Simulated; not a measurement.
# CuAgS2: the cost of one run

Computed with an electronic-structure code (DFT LDA+U (U = 6 eV, J = 0.5 eV on Cu d), plane waves, PAW, unless a step's input says otherwise).

2 further runs of the same task are left out: 2 that didn't finish. Runs told in other sessions of the task aren't counted.

## Step 1: The system as given

The structure is trigonal, space group R-3m (No. 166). The conventional cell has a = 3.597 Å, b = 3.597 Å, c = 19.589 Å, α = 90.00°, β = 90.00°, γ = 120.00°. Ag (site symmetry -3m) is surrounded by 6 S at 2.86 Å. Cu (site symmetry -3m) has 6 S at 2.45 Å in its first shell of neighbours. S (site symmetry 3m) has 3 Cu at 2.45 Å and 3 Ag at 2.86 Å in its first shell of neighbours.

Structure file:

```xyz
8
Lattice="1.7986 1.0384 6.5296 -1.7986 1.0384 6.5296 0.0000 -4.1537 13.0591" Properties=species:S:1:pos:R:3 pbc="T T T"
Ag    0.0000    0.0000    9.7943
Cu    0.0000    0.0000    0.0000
S     0.0000    0.0000    5.2243
S     0.0000    0.0000   14.3644
Ag    0.0000   -2.0768   16.3239
Cu    0.0000   -2.0768    6.5296
S     0.0000   -2.0768   11.7539
S     0.0000   -2.0768   20.8939
```

## Step 2: Ferromagnetic start, free, symmetry kept, no search

input.yaml reads:

```yaml
crystal:
  lattice:
    - [1.79858834, 1.03841547, 6.52956203]
    - [-1.79858834, 1.03841547, 6.52956203]
    - [0.0, -4.15366186, 13.05912406]
  atoms:
    - { symbol: Ag, position: [0.5, 0.5, 0.25] }
    - { symbol: Cu, position: [0.0, 0.0, 0.0], spin: 2.0 }
    - { symbol: S, position: [0.2667, 0.2667, 0.13335] }
    - { symbol: S, position: [0.7333, 0.7333, 0.36665] }
    - { symbol: Ag, position: [0.5, 0.5, 0.75] }
    - { symbol: Cu, position: [0.0, 0.0, 0.5], spin: 2.0 }
    - { symbol: S, position: [0.2667, 0.2667, 0.63335] }
    - { symbol: S, position: [0.7333, 0.7333, 0.86665] }
basis:
  ecutwfc: 420
  ecutrho_ratio: 4
kpoints:
  mp_grid: { grid: [6, 6, 3] }
hamiltonian:
  xc: lda
  hubbard:
    sites:
      - { site: 1, l: d, u: 6.0, j: 0.5 }
      - { site: 5, l: d, u: 6.0, j: 0.5 }
scf:
  occupations: { method: gaussian, width: 0.05 }
  lower_state_search: "off"
  max_iter: 150
output:
  forces: true
  stress: true
  eigenvalues: true
  populations: true
  hubbard: { sites: [{ site: 1, l: d }, { site: 5, l: d }] }
magnetization:
  spin_polarized: true
```

Launch:

```console
$ dft run input.yaml --threads 4 --pin off --max-ram 6144MiB --backend cpu --events-out ev --progress --plain --runs-dir out
```

What time and memory should one allow on 4 threads of Arm Neoverse N1, shared host?

About 43 s, with a peak of 0.91 GiB.
